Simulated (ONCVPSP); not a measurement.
# Tungsten: generating and testing an ONCV potential

Do these settings give a usable potential? It is generated, then checked for transferability, scattering, ghosts and hardness.

Method: ONCVPSP 4.0.1, PBEsol, scalar-relativistic.

## Step 1: Starting point

The settings as typed:

```
element                 : tungsten (W, Z = 74)
type                    : optimised norm-conserving Vanderbilt (ONCV)
frozen core             : [Kr] 4d10
valence charge          : 28
reference configuration : 4f14 5s2 5p6 5d4 6s1.75 (charge +0.25)
partial waves           : 5s+6s: rc 2.00 bohr, ncon 4, nbas 8, qcut 7.3 1/bohr, 2 projectors; 5p: rc 1.50 bohr, ncon 4, nbas 8, qcut 10.4 1/bohr, 3 projectors, debl 1 Ha; 5d: rc 2.45 bohr, ncon 3, nbas 7, qcut 5.4 1/bohr, 2 projectors, debl 3 Ha; 4f: rc 0.95 bohr, ncon 4, nbas 8, qcut 15.2 1/bohr, 2 projectors, debl 1.4 Ha
local potential         : polynomial inside 0.60 bohr (lpopt 5, dvloc0 3 Ha)
core correction         : polynomial model core, fcfact 0.45
```

The nodes and maxima of the atom's own shells, from an earlier all-electron run, set the scale for the radii.

All-electron outer shells of the reference configuration (PBEsol, scalar-relativistic, ld1.x):

| shell | level (eV) | outermost node (bohr) | outermost maximum (bohr) |
| --- | --- | --- | --- |
| 4d | -240.03 | 0.22 | 0.45 |
| 5s | -80.87 | 0.53 | 0.96 |
| 5p | -44.99 | 0.57 | 1.09 |
| 4f | -35.00 | – | 0.43 |
| 6s | -7.30 | 1.28 | 2.64 |
| 5d | -6.23 | 0.63 | 1.49 |
| 6p | -2.61 | 1.53 | 3.56 |

## Step 2: Generation

Input file W.dat:

```
# ATOM AND REFERENCE CONFIGURATION
# atsym  z   nc   nv     iexc    psfile
  W 74.00    9    5  -116133      upf
#
#   n    l    f
    1    0    2.00
    2    0    2.00
    2    1    6.00
    3    0    2.00
    3    1    6.00
    3    2   10.00
    4    0    2.00
    4    1    6.00
    4    2   10.00
    4    3   14.00
    5    0    2.00
    5    1    6.00
    5    2    4.00
    6    0    1.75
#
# PSEUDOPOTENTIAL AND OPTIMIZATION
# lmax
    3
#
#   l,   rc,      ep,       ncon, nbas, qcut
    0    2.00    0.00    4    8    7.30
    1    1.50    0.00    4    8   10.40
    2    2.45    0.00    3    7    5.40
    3    0.95    0.00    4    8   15.20
#
# LOCAL POTENTIAL
# lloc, lpopt,  rc(5),   dvloc0
    4    5    0.60    3.00
#
# VANDERBILT-KLEINMAN-BYLANDER PROJECTORs
# l, nproj, debl
    0    2    2.50
    1    3    1.00
    2    2    3.00
    3    2    1.40
#
# MODEL CORE CHARGE
# icmod, fcfact, rcfact
    1    0.45    0.00
#
# LOG DERIVATIVE ANALYSIS
# epsh1, epsh2, depsh
   -4.00    5.00    0.02
#
# OUTPUT GRID
# rlmax, drl
    6.00    0.01
#
# TEST CONFIGURATIONS
# ncnf
    4
# nvcnf
#   n    l    f
    5
    4    3   14.00
    5    0    2.00
    5    1    6.00
    5    2    4.00
    6    0    2.00
#
    5
    4    3   14.00
    5    0    2.00
    5    1    6.00
    5    2    4.00
    6    0    1.00
#
    5
    4    3   14.00
    5    0    2.00
    5    1    6.00
    5    2    4.00
    6    0    0.00
#
    5
    4    3   14.00
    5    0    1.00
    5    1    6.00
    5    2    4.00
    6    0    2.00
#
```

Started as:

```
$ oncvpsp.x < W.dat > W.out
```

The output, W.out (without the consistency checks and plot data):

```text
ONCVPSP  (Optimized Norm-Conservinng Vanderbilt PSeudopotential)
scalar-relativistic version 4.0.1

#   n    l    f        energy (Ha)
    1    0    2.00    -2.5531354E+03
    2    0    2.00    -4.4072810E+02
    2    1    6.00    -3.8546057E+02
    3    0    2.00    -1.0154401E+02
    3    1    6.00    -8.5180786E+01
    3    2   10.00    -6.6360779E+01
    4    0    2.00    -2.0987600E+01
    4    1    6.00    -1.5620274E+01
    4    2   10.00    -8.8207946E+00
    4    3   14.00    -1.2861343E+00
    5    0    2.00    -2.9719162E+00
    5    1    6.00    -1.6533923E+00
    5    2    4.00    -2.2897704E-01
    6    0    1.75    -2.6821833E-01

Reference configufation results
  iterations    28
  all-electron total energy (Ha)   -1.61377069D+04

Begin loop to  construct optimized pseudo wave functions
and semi-local pseudopoentials for all angular momenta

Calculating optimized projector #   1

 for l=   0

    Fraction of norm inside rc  0.984887
    Optimizing pswf for qcut=   7.31 a_B^-1,  ecut=  26.71 Ha
    Residual kinetic energy error=  4.48D-08 Ha

    Energy error per electron        Cutoff
         Ha          eV             Ha
         0.01000     0.27211       10.29
         0.00100     0.02721       15.39
         0.00010     0.00272       18.77
         0.00001     0.00027       21.62

Calculating optimized projector #   2

 for l=   0

    Fraction of norm inside rc  0.127847
    Optimizing pswf for qcut=   7.31 a_B^-1,  ecut=  26.71 Ha
    Residual kinetic energy error=  2.05D-07 Ha

    Energy error per electron        Cutoff
         Ha          eV             Ha
         0.01000     0.27211        7.10
         0.00100     0.02721       15.21
         0.00010     0.00272       19.23
         0.00001     0.00027       22.41

WARNING wellstate: negative energy specified for n= 6 l=  1
WARNING scattering state with energy  0.25000000
WARNING will be used for the first projector

   Wellstate for l =  1  n =  6
     eigenvalue =   0.2500
     asymptotic potential =   0.7500
     half-point radius =  3.2934

   Wellstate for l =  1  n =  7
     eigenvalue =   1.2500
     asymptotic potential =   1.7500
     half-point radius =  4.0107

Calculating optimized projector #   1

 for l=   1

    Fraction of norm inside rc  0.751071
    Optimizing pswf for qcut=  10.41 a_B^-1,  ecut=  54.18 Ha
    Residual kinetic energy error=  4.67D-08 Ha

    Energy error per electron        Cutoff
         Ha          eV             Ha
         0.01000     0.27211       25.06
         0.00100     0.02721       33.17
         0.00010     0.00272       39.56
         0.00001     0.00027       44.73

Calculating optimized projector #   2

 for l=   1

    Fraction of norm inside rc  0.082567
    Optimizing pswf for qcut=  10.41 a_B^-1,  ecut=  54.18 Ha
    Residual kinetic energy error=  1.98D-08 Ha

    Energy error per electron        Cutoff
         Ha          eV             Ha
         0.01000     0.27211       20.12
         0.00100     0.02721       30.14
         0.00010     0.00272       37.55
         0.00001     0.00027       43.32

Calculating optimized projector #   3

 for l=   1

    Fraction of norm inside rc  0.054287
    Optimizing pswf for qcut=  10.41 a_B^-1,  ecut=  54.18 Ha
    Residual kinetic energy error=  3.76D-08 Ha

    Energy error per electron        Cutoff
         Ha          eV             Ha
         0.01000     0.27211       20.20
         0.00100     0.02721       30.38
         0.00010     0.00272       37.80
         0.00001     0.00027       43.54

   Wellstate for l =  2  n =  8
     eigenvalue =   2.7710
     asymptotic potential =   3.2710
     half-point radius =  4.6039

Calculating optimized projector #   1

 for l=   2

    Fraction of norm inside rc  0.734451
    Optimizing pswf for qcut=   5.40 a_B^-1,  ecut=  14.58 Ha
    Residual kinetic energy error=  8.14D-06 Ha

    Energy error per electron        Cutoff
         Ha          eV             Ha
         0.01000     0.27211        8.70
         0.00100     0.02721       11.00
         0.00010     0.00272       12.87
         0.00001     0.00027       14.73

Calculating optimized projector #   2

 for l=   2

    Fraction of norm inside rc  0.172874
    Optimizing pswf for qcut=   5.40 a_B^-1,  ecut=  14.58 Ha
    Residual kinetic energy error=  2.18D-04 Ha

    Energy error per electron        Cutoff
         Ha          eV             Ha
         0.01000     0.27211       10.79
         0.00100     0.02721       13.24
         0.00010     0.00272       17.85
         0.00001     0.00027       42.15

   Wellstate for l =  3  n =  5
     eigenvalue =   0.1139
     asymptotic potential =   0.6139
     half-point radius = 18.7847

Calculating optimized projector #   1

 for l=   3

    Fraction of norm inside rc  0.877509
    Optimizing pswf for qcut=  15.21 a_B^-1,  ecut= 115.73 Ha
    Residual kinetic energy error=  3.19D-03 Ha

    Energy error per electron        Cutoff
         Ha          eV             Ha
         0.01000     0.27211      107.61
         0.00100     0.02721      202.89
         0.00010     0.00272      312.84
         0.00001     0.00027      487.63

Calculating optimized projector #   2

 for l=   3

    Fraction of norm inside rc  0.000099
    Optimizing pswf for qcut=  15.21 a_B^-1,  ecut= 115.73 Ha
    Residual kinetic energy error=  9.73D-07 Ha

    Energy error per electron        Cutoff
         Ha          eV             Ha
         0.01000     0.27211        0.51
         0.00100     0.02721       49.18
         0.00010     0.00272       80.64
         0.00001     0.00027      100.71

Construct Vanderbilt / Kleinmman-Bylander projectors

B matrix Hermiticity error, ll=   0
   1   2    3.6801E-04

  Orthonormal projector coefficients  3.3217E+01  1.7365E+00

B matrix Hermiticity error, ll=   1
   1   2    2.8633E-04
   1   3   -3.8528E-04
   2   3    6.0688E-05

  Orthonormal projector coefficients  2.9037E+01  3.2020E+00  4.2741E-01

B matrix Hermiticity error, ll=   2
   1   2    1.9014E-04

  Orthonormal projector coefficients  9.8606E+00 -1.5296E+00

B matrix Hermiticity error, ll=   3
   1   2    1.8375E-05

  Orthonormal projector coefficients -2.0655E+01 -1.1247E+01

Model core correction analysis
  based on d2Exc/dn_idn_j

d2excae - all-electron derivatives

   -2.496465D-02   -1.151004D-02   -8.143963D-03   -2.806712D-03
   -9.013486D-04
   -1.150980D-02   -2.771218D-02   -2.424320D-02   -1.060279D-02
   -1.667896D-03
   -8.144075D-03   -2.424650D-02   -2.433601D-02   -1.403365D-02
   -2.398979D-03
   -2.815539D-03   -1.066075D-02   -1.421615D-02   -1.481870D-02
   -5.403418D-03
   -9.194958D-04   -1.776800D-03   -2.794553D-03   -6.329639D-03
   -4.709219D-03

d2excps - pseudofunction derivatives with no core correction

   -4.576632D-02   -2.115381D-02   -1.046497D-02   -2.751026D-03
   -1.681229D-03
   -2.115386D-02   -2.535948D-02   -2.290550D-02   -9.729648D-03
   -1.644617D-03
   -1.046510D-02   -2.290862D-02   -2.594428D-02   -1.435597D-02
   -2.291130D-03
   -2.759852D-03   -9.787504D-03   -1.453840D-02   -1.556521D-02
   -5.458490D-03
   -1.699379D-03   -1.753324D-03   -2.686608D-03   -6.384707D-03
   -4.708212D-03

rms 2nd derivative error    5.078337E-03

Polynomial model core charge

d2excps - pseudofunction derivatives with core correction

   -2.905129D-02   -1.507088D-02   -8.767618D-03   -2.488557D-03
   -1.137277D-03
   -1.507074D-02   -2.151810D-02   -2.129412D-02   -9.452694D-03
   -1.333721D-03
   -8.767729D-03   -2.129724D-02   -2.486320D-02   -1.417137D-02
   -2.179983D-03
   -2.497375D-03   -9.510537D-03   -1.435379D-02   -1.554695D-02
   -5.440625D-03
   -1.155409D-03   -1.442566D-03   -2.575459D-03   -6.366839D-03
   -4.682300D-03

rms 2nd derivative error    2.027103E-03

Pseudoatom total energy -360.771801

Diagnostic tests using Vanderbilt-Kleinman-Bylander pseudopotentials
  1 or more projectors used as specified by nproj input data

   l    rcore       rmatch      e in        delta e   norm test  slope test

   0   2.0002565   2.0609886  -2.9719162   0.0000023   1.0002238   1.0002031
   0   2.0002565   2.0609886  -0.2682183   0.0000015   1.0000283   1.0000219

   1   1.5010066   1.5465804  -1.6533923  -0.0000057   1.0001604   1.0001841
   1   1.5010066   1.5465804   0.2500000   0.0000195   1.0004013   1.0004013
   1   1.5010066   1.5465804   1.2500000   0.0000424   1.0004697   1.0004697

   2   2.4514161   2.5258464  -0.2289770  -0.0000189   1.0000364   0.9999765
   2   2.4514161   2.5258464   2.7710230  -0.0000489   1.0001050   1.0001050

   3   0.9526559   0.9815806  -1.2861343  -0.0000199   1.0005301   1.0005410
   3   0.9526559   0.9815806   0.1138657  -0.0000152   1.0008030   1.0008030

 Testing for bound ghosts
   n   l    E NL Schr. Eq   E Basis Diag.   E Cutoff

       0                      -26.386580     66.39  WARNING - GHOST(-)
   1   0       -2.971914       -2.971864     66.39
   2   0       -0.268217       -0.253183     66.39

       1                       -4.836793    175.54  WARNING - GHOST(-)
   2   1       -1.653398       -1.653311    175.54

       2                       -1.200573     42.99  WARNING - GHOST(-)
   3   2       -0.228996       -0.228466     42.99

   4   3       -1.286154       -1.285267    429.02

 Testing for highly-localized positive-energy ghosts
       l    <radius>/rc     E Basis Diag.   E Cutoff

Test configuration 0

   n   l     f        eae           eps        diff
   1   0  2.0000-2553.13536526
   2   0  2.0000 -440.72809699
   2   1  6.0000 -385.46056972
   3   0  2.0000 -101.54400673
   3   1  6.0000  -85.18078646
   3   2 10.0000  -66.36077899
   4   0  2.0000  -20.98760016
   4   1  6.0000  -15.62027378
   4   2 10.0000   -8.82079460
   4   3 14.0000   -1.28613432   -1.28615420   -1.99D-05
   5   0  2.0000   -2.97191621   -2.97191389    2.32D-06
   5   1  6.0000   -1.65339227   -1.65339797   -5.70D-06
   5   2  4.0000   -0.22897704   -0.22899593   -1.89D-05
   6   0  1.7500   -0.26821833   -0.26821687    1.46D-06

    Total energies and differences
      AE_ref= -1.61377069D+04  AE_tst= -1.61377069D+04  dif=  0.00D+00
      PS_ref= -3.60771801D+02  PS_tst= -3.60771801D+02  dif= -4.55D-13
      PSP excitation error=  4.55D-13

Test configuration 1

   n   l     f        eae           eps        diff
   1   0  2.0000-2553.07035594
   2   0  2.0000 -440.66351666
   2   1  6.0000 -385.39597653
   3   0  2.0000 -101.47934596
   3   1  6.0000  -85.11612531
   3   2 10.0000  -66.29615277
   4   0  2.0000  -20.92291347
   4   1  6.0000  -15.55559620
   4   2 10.0000   -8.75614341
   4   3 14.0000   -1.22148396   -1.22071075    7.73D-04
   5   0  2.0000   -2.90716324   -2.90680827    3.55D-04
   5   1  6.0000   -1.58836548   -1.58829426    7.12D-05
   5   2  4.0000   -0.16581476   -0.16581444    3.15D-07
   6   0  2.0000   -0.21116774   -0.21116406    3.68D-06

    Total energies and differences
      AE_ref= -1.61377069D+04  AE_tst= -1.61377668D+04  dif= -5.99D-02
      PS_ref= -3.60771801D+02  PS_tst= -3.60831684D+02  dif= -5.99D-02
      PSP excitation error=  2.20D-05

Test configuration 2

   n   l     f        eae           eps        diff
   1   0  2.0000-2553.34794314
   2   0  2.0000 -440.93914128
   2   1  6.0000 -385.67166444
   3   0  2.0000 -101.75520246
   3   1  6.0000  -85.39198435
   3   2 10.0000  -66.57187193
   4   0  2.0000  -21.19886373
   4   1  6.0000  -15.83150839
   4   2 10.0000   -9.03193799
   4   3 14.0000   -1.49722056   -1.50006406   -2.84D-03
   5   0  2.0000   -3.18310347   -3.18438285   -1.28D-03
   5   1  6.0000   -1.86511545   -1.86542739   -3.12D-04
   5   2  4.0000   -0.43272265   -0.43282637   -1.04D-04
   6   0  1.0000   -0.44926419   -0.44931971   -5.55D-05

    Total energies and differences
      AE_ref= -1.61377069D+04  AE_tst= -1.61374388D+04  dif=  2.68D-01
      PS_ref= -3.60771801D+02  PS_tst= -3.60503563D+02  dif=  2.68D-01
      PSP excitation error= -1.09D-04

Test configuration 3

   n   l     f        eae           eps        diff
   1   0  2.0000-2553.66649533
   2   0  2.0000 -441.25502651
   2   1  6.0000 -385.98764635
   3   0  2.0000 -102.07105197
   3   1  6.0000  -85.70783942
   3   2 10.0000  -66.88758844
   4   0  2.0000  -21.51478328
   4   1  6.0000  -16.14738693
   4   2 10.0000   -9.34766730
   4   3 14.0000   -1.81273455   -1.82052624   -7.79D-03
   5   0  2.0000   -3.49822522   -3.50181643   -3.59D-03
   5   1  6.0000   -2.18009576   -2.18104931   -9.54D-04
   5   2  4.0000   -0.73153378   -0.73185605   -3.22D-04

    Total energies and differences
      AE_ref= -1.61377069D+04  AE_tst= -1.61368620D+04  dif=  8.45D-01
      PS_ref= -3.60771801D+02  PS_tst= -3.59926389D+02  dif=  8.45D-01
      PSP excitation error= -4.66D-04

Test configuration 4

   n   l     f        eae           eps        diff
   1   0  2.0000-2553.63977339
   2   0  2.0000 -441.21211030
   2   1  6.0000 -385.94580064
   3   0  2.0000 -102.01743535
   3   1  6.0000  -85.65437675
   3   2 10.0000  -66.83469278
   4   0  2.0000  -21.46369723
   4   1  6.0000  -16.09682263
   4   2 10.0000   -9.29649118
   4   3 14.0000   -1.75304323   -1.79592213   -4.29D-02
   5   0  1.0000   -3.39478321   -3.41896103   -2.42D-02
   5   1  6.0000   -2.04976014   -2.05627554   -6.52D-03
   5   2  4.0000   -0.54574111   -0.54309208    2.65D-03
   6   0  2.0000   -0.49732013   -0.49898775   -1.67D-03

    Total energies and differences
      AE_ref= -1.61377069D+04  AE_tst= -1.61346257D+04  dif=  3.08D+00
      PS_ref= -3.60771801D+02  PS_tst= -3.57676661D+02  dif=  3.10D+00
      PSP excitation error= -1.39D-02
```

Wall time 10 s (1 thread, shared host).

The projector energies used in the p channel were -1.653, 0.250, 1.250 Ha; the program set a typed value aside.

All-electron and pseudo partial waves u(r) = r·R(r), from the program's wave files:

```csv
r (bohr),4f AE,4f PS,5s AE,5s PS
0.123,0.2806,0.0254,0.3471,0.1838
0.245,0.9361,0.3039,-0.1489,0.3652
0.368,1.2713,0.9422,-0.6220,0.5429
0.490,1.2785,1.4628,-0.2133,0.7055
0.613,1.1378,1.4532,0.4122,0.8445
0.735,0.9591,1.0867,0.8704,0.9459
0.858,0.7857,0.7926,1.1021,1.0020
0.980,0.6358,0.6354,1.1517,1.0077
1.103,0.5096,0.5094,1.0882,0.9660
1.225,0.4076,0.4074,0.9675,0.8864
1.348,0.3247,0.3246,0.8248,0.7807
1.470,0.2591,0.2590,0.6842,0.6644
1.593,0.2064,0.2063,0.5551,0.5482
1.715,0.1649,0.1648,0.4442,0.4425
1.838,0.1316,0.1316,0.3506,0.3504
1.960,0.1054,0.1054,0.2748,0.2748
2.083,0.0845,0.0844,0.2134,0.2134
2.205,0.0679,0.0678,0.1651,0.1651
2.328,0.0545,0.0545,0.1269,0.1269
2.450,0.0440,0.0440,0.0974,0.0973
2.573,0.0354,0.0354,0.0743,0.0743
2.695,0.0287,0.0286,0.0567,0.0567
2.818,0.0232,0.0232,0.0430,0.0430
2.940,0.0188,0.0188,0.0327,0.0327
3.063,0.0152,0.0152,0.0247,0.0247
3.185,0.0123,0.0123,0.0187,0.0187
```

Densities times 4π (e/bohr³); a dash where the program caps the true core:

```csv
r (bohr),pseudo valence,true core,model core
0.123,5.453,–,316
0.368,97.42,346,228.6
0.613,87.18,72.81,67.47
0.858,22.21,7.255,7.255
1.103,11.05,0.6509,0.6509
1.348,5.532,0.05954,0.05954
1.593,2.713,0.005674,0.005674
1.838,1.382,0.0005603,0.0005603
2.083,0.7623,5.703e-05,5.703e-05
2.328,0.4631,5.945e-06,5.945e-06
2.573,0.3029,6e-07,6e-07
2.818,0.2056,1e-07,1e-07
3.063,0.1419,0,0
```

## Step 3: Transferability, from the output's test configurations

Excitation and ionisation energies from 4f14 5s2 5p6 5d4 6s1.75, with the error of the potential.

```csv
valence configuration,charge,ΔE all-electron (eV),error AE − PS (meV)
4f14 5s2 5p6 5d4 6s2,0,-1.629,+0.6
4f14 5s2 5p6 5d4 6s1,+1,7.296,-3.0
4f14 5s2 5p6 5d4 6s0,+2,22.992,-13
4f14 5s1 5p6 5d4 6s2,+1,83.845,-378
```

## Step 4: Logarithmic derivatives

Taken from the files of the generation run. The phase is arctan(r·R′/R) of the radial function R, unwrapped, with energies in Ha. A pole is an energy at which the radial function vanishes at the test radius. The pseudo phase is shifted by a multiple of π to meet the all-electron one at the reference energy. Levels narrower than the energy grid can be missing from the poles. Where the grid stepped over a known ghost or core level, its pole and its step of π were put in at the level's energy. The last column is the largest difference on the grid between −0.5 and +0.5 Ha.

| channel | radius (bohr) | reference (Ha) | poles AE | poles PS | window around the reference with phases within 0.05 rad (Ha) | largest difference near zero (rad) |
| --- | --- | --- | --- | --- | --- | --- |
| s | 2.02 | -0.27 | -2.85, 3.40 | -2.85, 3.27 | below 4.4 | 0.001 |
| p | 1.52 | -1.65 | -0.02 | -0.02 | the whole range | 0.000 |
| d | 2.48 | -0.23 | 0.16, 3.87 | -1.20, 0.17, 3.89 | above -1.2 | 0.001 |
| f | 0.96 | -1.29 | -0.06 | -0.06 | the whole range | 0.000 |

Phases (rad) along the scan:

```csv
E (Ha),d AE,d PS,f AE,f PS
-3.98,1.399,4.541,0.828,0.828
-3.50,1.385,4.527,0.662,0.662
-3.02,1.367,4.508,0.383,0.383
-2.54,1.341,4.483,-0.078,-0.079
-2.06,1.304,4.446,-0.636,-0.636
-1.58,1.242,4.383,-1.050,-1.050
-1.10,1.105,1.113,-1.298,-1.298
-0.62,0.491,0.495,-1.451,-1.451
-0.14,-1.304,-1.304,-1.556,-1.556
0.34,-1.661,-1.659,-1.636,-1.636
0.82,-1.894,-1.890,-1.701,-1.701
1.30,-2.502,-2.485,-1.759,-1.759
1.78,-4.006,-3.998,-1.814,-1.814
2.26,-4.433,-4.433,-1.870,-1.870
2.74,-4.572,-4.572,-1.928,-1.929
3.22,-4.646,-4.645,-1.994,-1.994
3.70,-4.697,-4.695,-2.070,-2.071
4.18,-4.741,-4.737,-2.162,-2.163
4.66,-4.787,-4.780,-2.277,-2.279
```

## Step 5: Convergence and ghost test

From the same output: the cutoffs (Ha) at which the residual kinetic energy of the hardest occupied pseudo-wave falls to 1 and 0.1 mHa per electron are 203 Ha and 313 Ha.

The program's own ghost test: GHOST(-) flagged for s at -718.0 eV, p at -131.6 eV, d at -32.7 eV; no localised positive-energy state flagged.

Cutoff (Ha) at which the first wave of each channel reaches a given error (Ha per electron):

```csv
error,s,p,d,f
1.0e-02,10.3,25.1,8.7,107.6
3.2e-03,13.1,29.4,10.0,117.3
1.0e-03,15.4,33.2,11.0,202.9
3.2e-04,17.2,36.6,11.9,288.0
1.0e-04,18.8,39.6,12.9,312.8
3.2e-05,20.3,42.1,13.8,389.4
1.0e-05,21.6,44.7,14.7,487.6
```

## Step 6: Results

| quantity | value |
| --- | --- |
| cutoffs for 1 and 0.1 mHa per electron, occupied waves | 203 Ha and 313 Ha |
| bound ghosts | s at -718.02 eV, p at -131.62 eV, d at -32.67 eV |
| GHOST(+) flags | none at low energy |
| largest test error (AE − PS) | -378 meV, for 4f14 5s1 5p6 5d4 6s2 |
| largest phase difference near zero energy, channels read | 0.001 rad |
| rms error of d²Exc/dn², without and with the model core | 5.08 and 2.03 mHa |
| projector energies reset by the program | p: -1.653, 0.250, 1.250 Ha |

What this shows: A bound ghost (s, p, d) makes it unfit for use: electrons can fall into a state that the atom doesn't have. By total energies transferability is poor: the largest error is 378 meV on 83.8 eV, for 4f14 5s1 5p6 5d4 6s2. That test lies far up in energy; among those under 40 eV, nearer to bonding, the largest error is 13 meV. The potential is very hard: the looser tolerance needs 203 Ha. At the looser tolerance the 4f wave is the slowest; 5p needs 33 Ha. Near zero energy the phases of the channels with partial waves agree within 0.001 rad. The pseudo curves have a pole with no partner nearby in the atom's: d at -1.20 Ha. These are tests on the free atom; a crystal test is still owed.
